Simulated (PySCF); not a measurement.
# C6H7F: a tour of settings

Aim: see how C6H7F (`C=C[C@]1(F)CC1=C`) answers to the choice of functional, basis, grid and SCF options.

Computed with PySCF 2.14.0, with density-fitted response routines of our own, on a single molecule in the gas phase. Atoms are numbered from 0 throughout.

## Step 1: Starting geometry

14 atoms, charge 0, multiplicity 1; geometry from: GFN2-xTB.

Bonds of the start (Å): C0–C1 1.32, C1–C2 1.47, C2–F3 1.38, C2–C4 1.53, C4–C5 1.46, C5–C6 1.31, C5–C2 1.48, C0–H7 1.08, C0–H8 1.08, C1–H9 1.08, C4–H10 1.08, C4–H11 1.08, C6–H12 1.08, C6–H13 1.08.

## Step 2: Nuclear shieldings: PBE0/pcSseg-1

The job: settings as JSON, then the geometry in Å.

```
{"job": {"kind": "nmr", "xc": "PBE0", "basis": "pcSseg-1"}, "charge": 0, "multiplicity": 1}
C      2.407382     0.682178     0.022329
C      1.203367     0.510548    -0.496738
C      0.204177    -0.440870     0.017612
F      0.641315    -1.174977     1.098062
C     -0.741871    -1.173819    -0.927781
C     -1.239255    -0.132652    -0.026125
C     -2.231272     0.571112     0.452633
H      2.738676     0.113434     0.874438
H      3.099250     1.396517    -0.387185
H      0.864371     1.081445    -1.350091
H     -0.971403    -2.202403    -0.687240
H     -0.656559    -0.976511    -1.986965
H     -2.080595     1.298791     1.233352
H     -3.238259     0.446733     0.086774
```

With the program's defaults for keys left out, this is: GIAO PBE0/pcSseg-1 NMR shielding, non-relativistic, gas phase.

Command:

```bash
$ OMP_NUM_THREADS=1 python probes_run.py task.json out
```

The driver reads the jobs from task.json and runs them one after another.

The log of the run:

```text
coarse grid: 11944 points
cycle   1  E = -332.0680403733  dE =  1.080e+00  |g| = 5.414e-01  |ddm| = 3.464e+00
cycle   2  E = -332.0358482579  dE =  3.219e-02  |g| = 7.219e-01  |ddm| = 1.021e+00
cycle   3  E = -332.1253201422  dE = -8.947e-02  |g| = 1.133e-01  |ddm| = 6.333e-01
cycle   4  E = -332.1280944426  dE = -2.774e-03  |g| = 3.844e-02  |ddm| = 1.356e-01
cycle   5  E = -332.1284210780  dE = -3.266e-04  |g| = 1.523e-02  |ddm| = 3.982e-02
cycle   6  E = -332.1284725830  dE = -5.150e-05  |g| = 2.393e-03  |ddm| = 1.284e-02
cycle   7  E = -332.1284737181  dE = -1.135e-06  |g| = 8.580e-04  |ddm| = 3.117e-03
final grid: 116456 points
cycle   8  E = -332.1779957928  dE = -3.567e-05  |g| = 7.805e-03  |ddm| = 3.279e-02
cycle   9  E = -332.1779896303  dE =  6.163e-06  |g| = 1.007e-02  |ddm| = 1.569e-02
cycle  10  E = -332.1780098822  dE = -2.025e-05  |g| = 1.695e-03  |ddm| = 9.039e-03
cycle  11  E = -332.1780104355  dE = -5.533e-07  |g| = 3.074e-04  |ddm| = 1.468e-03
cycle  12  E = -332.1780104538  dE = -1.831e-08  |g| = 1.634e-04  |ddm| = 3.990e-04
cycle  13  E = -332.1780104599  dE = -6.121e-09  |g| = 1.514e-05  |ddm| = 1.619e-04
cycle  14  E = -332.1780104599  dE = -2.774e-11  |g| = 1.024e-05  |ddm| = 1.770e-05
converged SCF energy = -332.1780104599

GIAO shielding tensors (ppm)
atom      isotropic    diamagn.    paramagn.     s11        s22        s33       span
  0 C       67.512     252.439    -184.927    -48.220     73.182    177.573    225.794
  1 C       43.240     257.170    -213.930    -76.813     64.409    142.123    218.936
  2 C      106.640     236.750    -130.110     56.419     80.914    182.586    126.167
  3 F      380.822     475.155     -94.333    343.087    361.903    437.475     94.388
  4 C      165.317     255.484     -90.167    136.903    159.920    199.127     62.224
  5 C       41.966     266.316    -224.349    -49.369     -7.523    182.791    232.160
  6 C       70.989     255.544    -184.554    -32.785     73.602    172.151    204.936
  7 H       25.800      31.014      -5.214     22.313     24.596     30.492      8.179
  8 H       26.089      28.745      -2.657     22.925     25.582     29.759      6.833
  9 H       26.143      31.853      -5.711     24.376     24.586     29.467      5.091
 10 H       29.753      30.708      -0.954     25.330     26.925     37.005     11.675
 11 H       30.294      31.319      -1.024     25.552     27.420     37.911     12.358
 12 H       25.422      31.729      -6.307     22.873     23.887     29.507      6.634
 13 H       25.705      28.505      -2.800     23.342     24.268     29.505      6.163
```

It took 39 s on 1 thread of Intel Xeon at 2.50GHz, shared host; peak memory 0.72 GiB.

The references, computed at this level on geometries of the same kind, shield at (ppm): 1H TMS 31.72, 13C TMS 186.9, 19F CFCl3 170.9. Their shielding less the atom's gives the shift. The references are single molecules in the gas phase, so shifts against H2O, NH3, PH3, H3PO4 or CFCl3 are not on the usual liquid scales and can be off by tens of ppm.

```csv
atoms,environment,σ (ppm),δ (ppm),δ scaled to CDCl3
C5,fully substituted alkene carbon,42.0,145.0,139.6
C1,alkene CH,43.2,143.7,138.3
C0,terminal =CH2 carbon,67.5,119.4,114.6
C6,terminal =CH2 carbon,71.0,115.9,111.2
C2,three-membered-ring carbon bearing a halogen,106.6,80.3,76.4
C4,three-membered-ring carbon,165.3,21.6,19.2
H12,hydrogen on a terminal =CH2 carbon,25.42,6.29,6.04
H13,hydrogen on a terminal =CH2 carbon,25.71,6.01,5.77
H7,hydrogen on a terminal =CH2 carbon,25.80,5.92,5.68
H8,hydrogen on a terminal =CH2 carbon,26.09,5.63,5.41
H9,hydrogen on an alkene CH,26.14,5.57,5.36
H10,hydrogen on a three-membered-ring carbon,29.75,1.96,1.96
H11,hydrogen on a three-membered-ring carbon,30.29,1.42,1.45
F3,fluorine on an sp3 carbon,380.8,-209.9,–
```

The scaled column applies a straight-line fit of computed shieldings to shifts measured in CDCl3, and one for carbons that bear F (root-mean-square error 0.16 ppm for H, 1.9 ppm for C).

Charges from the same density, by scheme (e):

```csv
atoms,Mulliken,IAO,Hirshfeld,ESP fit
C0,-0.13,-0.32,-0.11,-0.41
C1,-0.21,-0.16,-0.05,-0.23
C2,0.20,0.29,0.09,0.34
F3,-0.30,-0.31,-0.10,-0.22
C4,-0.13,-0.32,-0.09,-0.38
C5,-0.23,-0.01,-0.01,0.14
C6,-0.10,-0.30,-0.09,-0.55
```

Mayer bond orders: C0–C1 1.97, C1–C2 0.98, C2–F3 0.94, C2–C4 0.91, C4–C5 0.91, C5–C6 2.08, C5–C2 0.85.

Ring of atoms C2, C4, C5: NICS(0) -25.1, NICS(1) -6.9, NICS(1)zz -16.2 ppm (means of both faces; NICS(1) differs between them: -8.2 and -5.7).

The two faces differ (NICS(1)zz -12.7 and -19.6 ppm).

In rings of three or four atoms NICS is ruled by the nearby σ bonds, so it says little on aromaticity.

## Step 3: TDDFT and polarisability: PBE0/def2-SVPD

Same as in step 2 but for these lines:

```diff
@@ -1,2 +1,2 @@
-{"job": {"kind": "nmr", "xc": "PBE0", "basis": "pcSseg-1"}, "charge": 0, "multiplicity": 1}
+{"job": {"kind": "uv", "xc": "PBE0", "basis": "def2-SVPD", "nstates": 6, "ntriplets": 2}, "charge": 0, "multiplicity": 1}
 C      2.407382     0.682178     0.022329
```

With the program's defaults for keys left out, this is: TDDFT PBE0/def2-SVPD, vertical, gas phase, core orbitals frozen in the response.

The log of the run:

```text
coarse grid: 11944 points
cycle   1  E = -331.8834810171  dE =  1.017e+00  |g| = 5.073e-01  |ddm| = 6.614e+00
cycle   2  E = -331.8528618363  dE =  3.062e-02  |g| = 6.746e-01  |ddm| = 1.990e+00
cycle   3  E = -331.9368598911  dE = -8.400e-02  |g| = 1.089e-01  |ddm| = 1.068e+00
cycle   4  E = -331.9394533974  dE = -2.594e-03  |g| = 3.666e-02  |ddm| = 2.449e-01
cycle   5  E = -331.9397583762  dE = -3.050e-04  |g| = 1.458e-02  |ddm| = 7.868e-02
cycle   6  E = -331.9398068771  dE = -4.850e-05  |g| = 2.497e-03  |ddm| = 2.470e-02
cycle   7  E = -331.9398081934  dE = -1.316e-06  |g| = 8.096e-04  |ddm| = 5.929e-03
final grid: 116456 points
cycle   8  E = -331.9892486221  dE = -3.111e-05  |g| = 7.728e-03  |ddm| = 1.566e-01
cycle   9  E = -331.9892413472  dE =  7.275e-06  |g| = 1.015e-02  |ddm| = 2.885e-02
cycle  10  E = -331.9892625902  dE = -2.124e-05  |g| = 1.624e-03  |ddm| = 1.407e-02
cycle  11  E = -331.9892631378  dE = -5.476e-07  |g| = 2.695e-04  |ddm| = 2.719e-03
cycle  12  E = -331.9892631518  dE = -1.396e-08  |g| = 1.480e-04  |ddm| = 6.953e-04
cycle  13  E = -331.9892631571  dE = -5.369e-09  |g| = 1.416e-05  |ddm| = 3.068e-04
cycle  14  E = -331.9892631572  dE = -2.683e-11  |g| = 9.407e-06  |ddm| = 4.394e-05
converged SCF energy = -331.9892631572

Static polarisability (au): isotropic 73.927, principal 56.209 68.192 97.380

Singlet excitations
state   eV       nm        f      main configurations
  1   5.3800    230.5   0.00953   H->L 0.93
  2   6.5357    189.7   0.00207   H-2->L 0.92
  3   6.8225    181.7   0.61829   H->L+1 0.78, H-1->L 0.08
  4   6.9078    179.5   0.07038   H-1->L 0.51, H-1->L+1 0.38
  5   7.0211    176.6   0.04803   H->L+2 0.86
  6   7.1419    173.6   0.09904   H-1->L+1 0.53, H-1->L 0.20, H-3->L 0.14

Triplet excitations (Tamm-Dancoff, eV): 4.2561 4.2806
```

Run time: 60 s. Hardware: 1 thread of Intel Xeon at 2.50GHz, shared host; peak memory 0.81 GiB.

Frontier orbitals and where they lie:

```
orbital     eV                      atoms
 HOMO−3  -9.46  F3 24 %, C2 19 %, C1 16 %
 HOMO−2  -8.79  C5 21 %, C4 21 %, C2 12 %
 HOMO−1  -8.04   C6 38 %, C5 36 %, C4 8 %
   HOMO  -7.28  C0 30 %, C1 24 %, C2 12 %
   LUMO  -0.59   C6 29 %, C5 25 %, C4 8 %
 LUMO+1   0.12   C0 32 %, C1 29 %, C4 6 %
 LUMO+2   0.84  C6 20 %, C4 13 %, C1 10 %
```

With each of the 6 states as a Gaussian band of 0.4 eV half-width at 1/e, the curve within the window shown has maxima at 231 nm (ε 390), 181 nm (ε 32,000) L/(mol cm). Beyond the last state computed it falls off for lack of states. The curve at chosen wavelengths:

(nm, ε (L/mol/cm)): (167, 5684), (171, 13503), (174, 21054), (178, 29514), (182, 31514), (185, 28044), (189, 19602), (193, 11108), (196, 6412), (200, 2665), (204, 968), (207, 439), (211, 194), (215, 174), (219, 234), (222, 292), (226, 355), (230, 385), (233, 380), (237, 341), (241, 280), (244, 228), (248, 162), (252, 107), (255, 76), (259, 45)

Further results of this job:

| property | computed |
| --- | --- |
| dipole moment (D) | 1.83 |
| polarisability (Å³) | 10.95 |
| HOMO–LUMO gap (eV) | 6.69 |
| −ε(HOMO) (eV) | 7.28 |

## Step 4: Spin-spin couplings: PBE0/def2-TZVP

Same as in step 3 but for these lines:

```diff
@@ -1,2 +1,2 @@
-{"job": {"kind": "uv", "xc": "PBE0", "basis": "def2-SVPD", "nstates": 6, "ntriplets": 2}, "charge": 0, "multiplicity": 1}
+{"job": {"kind": "j", "xc": "PBE0", "basis": "def2-TZVP", "scf": {"aux": "def2-universal-jkfit"}}, "charge": 0, "multiplicity": 1}
 C      2.407382     0.682178     0.022329
```

Method: PBE0/def2-TZVP indirect spin-spin coupling, non-relativistic, gas phase.

The log of the run:

```text
final grid: 116456 points
cycle   1  E = -332.2757640460  dE =  1.072e+00  |g| = 5.684e-01  |ddm| = 2.992e+00
cycle   2  E = -332.2381808079  dE =  3.758e-02  |g| = 7.668e-01  |ddm| = 1.095e+00
cycle   3  E = -332.3370736830  dE = -9.889e-02  |g| = 1.192e-01  |ddm| = 6.638e-01
cycle   4  E = -332.3399041407  dE = -2.830e-03  |g| = 4.481e-02  |ddm| = 1.213e-01
cycle   5  E = -332.3403484246  dE = -4.443e-04  |g| = 1.731e-02  |ddm| = 3.974e-02
cycle   6  E = -332.3404147502  dE = -6.633e-05  |g| = 2.709e-03  |ddm| = 1.355e-02
cycle   7  E = -332.3404161946  dE = -1.444e-06  |g| = 9.136e-04  |ddm| = 2.953e-03
cycle   8  E = -332.3404163793  dE = -1.847e-07  |g| = 2.186e-04  |ddm| = 1.020e-03
cycle   9  E = -332.3404163889  dE = -9.591e-09  |g| = 9.310e-05  |ddm| = 2.196e-04
cycle  10  E = -332.3404163909  dE = -2.054e-09  |g| = 1.433e-05  |ddm| = 7.571e-05
cycle  11  E = -332.3404163910  dE = -4.036e-11  |g| = 6.114e-06  |ddm| = 1.805e-05
converged SCF energy = -332.3404163910

Indirect spin-spin couplings (Hz)
  i      j    bonds     total        FC       PSO       DSO        SD
  0 C    1 C    1     75.161    83.689    -8.692     0.163         -
  0 C    2 C    2     -1.925    -1.647    -0.280     0.002         -
  0 C    3 F    3      6.537     8.608    -1.761     0.024    -0.335
  0 C    4 C    3      2.428     2.504    -0.002    -0.074         -
  0 C    5 C    3      2.071     2.096     0.040    -0.065         -
  0 C    6 C    4      0.363     0.361     0.057    -0.054         -
  0 C    7 H    1    150.555   149.448     0.421     0.686         -
  0 C    8 H    1    150.767   149.598     0.559     0.610         -
  0 C    9 H    2     -2.173    -0.506    -1.143    -0.524         -
  0 C   10 H    4      0.469     0.574     0.217    -0.323         -
  0 C   11 H    4      0.276     0.323     0.180    -0.227         -
  1 C    2 C    1     63.911    65.742    -2.160     0.330         -
  1 C    3 F    2     18.977    22.397    -3.793    -0.029     0.403
  1 C    4 C    2     -0.920    -0.612    -0.312     0.005         -
  1 C    5 C    2     -1.302    -1.113    -0.215     0.026         -
  1 C    6 C    3      0.402     0.403     0.030    -0.031         -
  1 C    7 H    2     -4.100    -2.262    -1.401    -0.438         -
  1 C    8 H    2     -0.487     1.268    -1.270    -0.485         -
  1 C    9 H    1    149.268   148.026     0.275     0.967         -
  1 C   10 H    3      0.345     0.478     0.245    -0.378         -
  1 C   11 H    3      3.339     3.352    -0.137     0.124         -
  1 C   12 H    4     -0.422    -0.437     0.031    -0.016         -
  1 C   13 H    4     -1.030    -0.975     0.200    -0.255         -
  2 C    3 F    1   -317.767  -355.445    19.546     1.068    17.064
  2 C    4 C    1     10.138    10.550    -0.689     0.276         -
  2 C    5 C    1     26.667    27.889    -1.546     0.323         -
  2 C    6 C    2     -1.976    -2.059     0.136    -0.053         -
  2 C    7 H    3      8.418     8.455    -0.127     0.089         -
  2 C    8 H    3     12.672    12.849     0.200    -0.377         -
  2 C    9 H    2     10.391    10.539    -0.203     0.055         -
  2 C   10 H    2     -3.599    -3.764     0.254    -0.089         -
  2 C   11 H    2     -1.149    -1.400     0.330    -0.079         -
  2 C   12 H    3      5.823     5.852     0.021    -0.051         -
  2 C   13 H    3     11.124    11.242     0.269    -0.387         -
  3 F    4 C    2     11.262    11.030     0.754    -0.092    -0.430
  3 F    5 C    2      1.357     5.528    -2.983    -0.018    -1.170
  3 F    6 C    3      0.038     3.299    -2.575    -0.205    -0.481
  3 F    7 H    4      1.343     1.718    -1.587     1.269    -0.057
  3 F    8 H    4      1.315     2.007     0.865    -1.386    -0.172
  3 F    9 H    3     18.957    20.832     0.138    -2.041     0.028
  3 F   10 H    3      9.387     9.044     1.203     0.174    -1.034
  3 F   11 H    3     -2.412    -1.929     1.597    -1.850    -0.229
  3 F   12 H    4     -1.598    -0.442    -0.051    -0.360    -0.745
  3 F   13 H    4     -1.044    -0.455     0.145    -1.216     0.482
  4 C    5 C    1     19.941    21.170    -1.468     0.239         -
  4 C    6 C    2     -3.018    -2.484    -0.438    -0.096         -
  4 C    7 H    4     -1.803    -1.721     0.189    -0.271         -
  4 C    8 H    4     -1.824    -1.736     0.210    -0.298         -
  4 C    9 H    3      1.596     1.533     0.006     0.057         -
  4 C   10 H    1    154.778   152.991     0.858     0.929         -
  4 C   11 H    1    151.627   149.802     0.911     0.913         -
  4 C   12 H    3      9.620     9.911     0.196    -0.487         -
  4 C   13 H    3      4.811     4.953     0.040    -0.182         -
  5 C    6 C    1    101.169   109.006    -8.035     0.199         -
  5 C    7 H    4     -1.605    -1.532     0.167    -0.239         -
  5 C    8 H    4     -1.546    -1.472     0.199    -0.272         -
  5 C    9 H    3      1.145     1.041    -0.047     0.151         -
  5 C   10 H    2     -6.475    -6.519     0.238    -0.194         -
  5 C   11 H    2     -6.703    -6.746     0.274    -0.231         -
  5 C   12 H    2     -2.975    -1.234    -1.360    -0.382         -
  5 C   13 H    2     -2.589    -0.862    -1.332    -0.394         -
  6 C    7 H    5     -0.230    -0.172     0.144    -0.202         -
  6 C    8 H    5     -0.166    -0.111     0.155    -0.209         -
  6 C   10 H    3      3.726     3.838     0.223    -0.334         -
  6 C   11 H    3      3.261     3.413     0.198    -0.350         -
  6 C   12 H    1    154.139   153.089     0.429     0.621         -
  6 C   13 H    1    151.714   150.638     0.466     0.610         -
  7 H    8 H    2     -0.794    -0.398     3.058    -3.454         -
  7 H    9 H    3     15.314    16.486     2.017    -3.189         -
  7 H   10 H    5     -0.350    -0.172     0.778    -0.957         -
  7 H   13 H    6     -0.447    -0.241     0.796    -1.001         -
  8 H    9 H    3     10.114    10.460     0.287    -0.633         -
  8 H   10 H    5     -0.300    -0.031     1.008    -1.277         -
  8 H   11 H    5      0.211     0.370     0.601    -0.760         -
  8 H   12 H    6     -0.196    -0.090     0.408    -0.514         -
  8 H   13 H    6     -0.495    -0.307     0.719    -0.907         -
  9 H   10 H    4     -0.153     0.131     1.315    -1.599         -
  9 H   11 H    4      0.191    -0.098    -1.018     1.307         -
 10 H   11 H    2    -13.763   -13.572     2.603    -2.794         -
 10 H   12 H    4     -4.558    -4.179     1.274    -1.652         -
 10 H   13 H    4     -3.696    -3.559     0.530    -0.667         -
 11 H   12 H    4     -4.102    -3.707     1.286    -1.681         -
 11 H   13 H    4     -3.162    -3.008     0.547    -0.701         -
 12 H   13 H    2     -1.712    -1.281     3.116    -3.548         -
```

It took 1.8 min on 1 thread of Intel Xeon at 2.50GHz, shared host; peak memory 0.96 GiB.

This basis has no tight s functions, so the Fermi-contact terms are rough.

Couplings of 1 Hz or more, nine at most for each number of bonds (isotopes 13C, 19F, 1H):

| pair | bonds | J (Hz) | Fermi contact (Hz) | dihedral (°) |
| --- | --- | --- | --- | --- |
| C2–F3 | 1 | -317.8 | -355.4 | – |
| C4–H10 | 1 | 154.8 | 153.0 | – |
| C6–H12 | 1 | 154.1 | 153.1 | – |
| C6–H13 | 1 | 151.7 | 150.6 | – |
| C4–H11 | 1 | 151.6 | 149.8 | – |
| C0–H8 | 1 | 150.8 | 149.6 | – |
| C0–H7 | 1 | 150.6 | 149.4 | – |
| C1–H9 | 1 | 149.3 | 148.0 | – |
| C5–C6 | 1 | 101.2 | 109.0 | – |
| C1–F3 | 2 | 19.0 | 22.4 | – |
| H10–H11 | 2 | -13.8 | -13.6 | – |
| F3–C4 | 2 | 11.3 | 11.0 | – |
| C2–H9 | 2 | 10.4 | 10.5 | – |
| C5–H11 | 2 | -6.7 | -6.7 | – |
| C5–H10 | 2 | -6.5 | -6.5 | – |
| C1–H7 | 2 | -4.1 | -2.3 | – |
| C2–H10 | 2 | -3.6 | -3.8 | – |
| C4–C6 | 2 | -3.0 | -2.5 | – |
| F3–H9 | 3 | 19.0 | 20.8 | 180 |
| H7–H9 | 3 | 15.3 | 16.5 | 180 |
| C2–H8 | 3 | 12.7 | 12.8 | -180 |
| C2–H13 | 3 | 11.1 | 11.2 | -179 |
| H8–H9 | 3 | 10.1 | 10.5 | 0 |
| C4–H12 | 3 | 9.6 | 9.9 | 178 |
| F3–H10 | 3 | 9.4 | 9.0 | -1 |
| C2–H7 | 3 | 8.4 | 8.5 | 0 |
| C0–F3 | 3 | 6.5 | 8.6 | -1 |
| H10–H12 | 4 | -4.6 | -4.2 | – |
| H11–H12 | 4 | -4.1 | -3.7 | – |
| H10–H13 | 4 | -3.7 | -3.6 | – |
| H11–H13 | 4 | -3.2 | -3.0 | – |
| C4–H8 | 4 | -1.8 | -1.7 | – |
| C4–H7 | 4 | -1.8 | -1.7 | – |
| C5–H7 | 4 | -1.6 | -1.5 | – |
| F3–H12 | 4 | -1.6 | -0.4 | – |
| C5–H8 | 4 | -1.5 | -1.5 | – |

The spin-dipole term was solved for some atoms only; pairs without it lack that part.

Shifts (PBE0/pcSseg-1, scaled to CDCl3) and these couplings together give the proton spectrum at 600 MHz below.

1H NMR δ 6.04 (tdd, J = 4.3, 1.7, 1.6 Hz, 1H), 5.77 (tdd, J = 3.4, 1.7, 1.0 Hz, 1H), 5.68 (m, 1H), 5.41 (m, 1H), 5.36 (m, 1H), 1.96 (m, 1H), 1.45 (m, 1H).

(Part 1 of 2 ends here.)
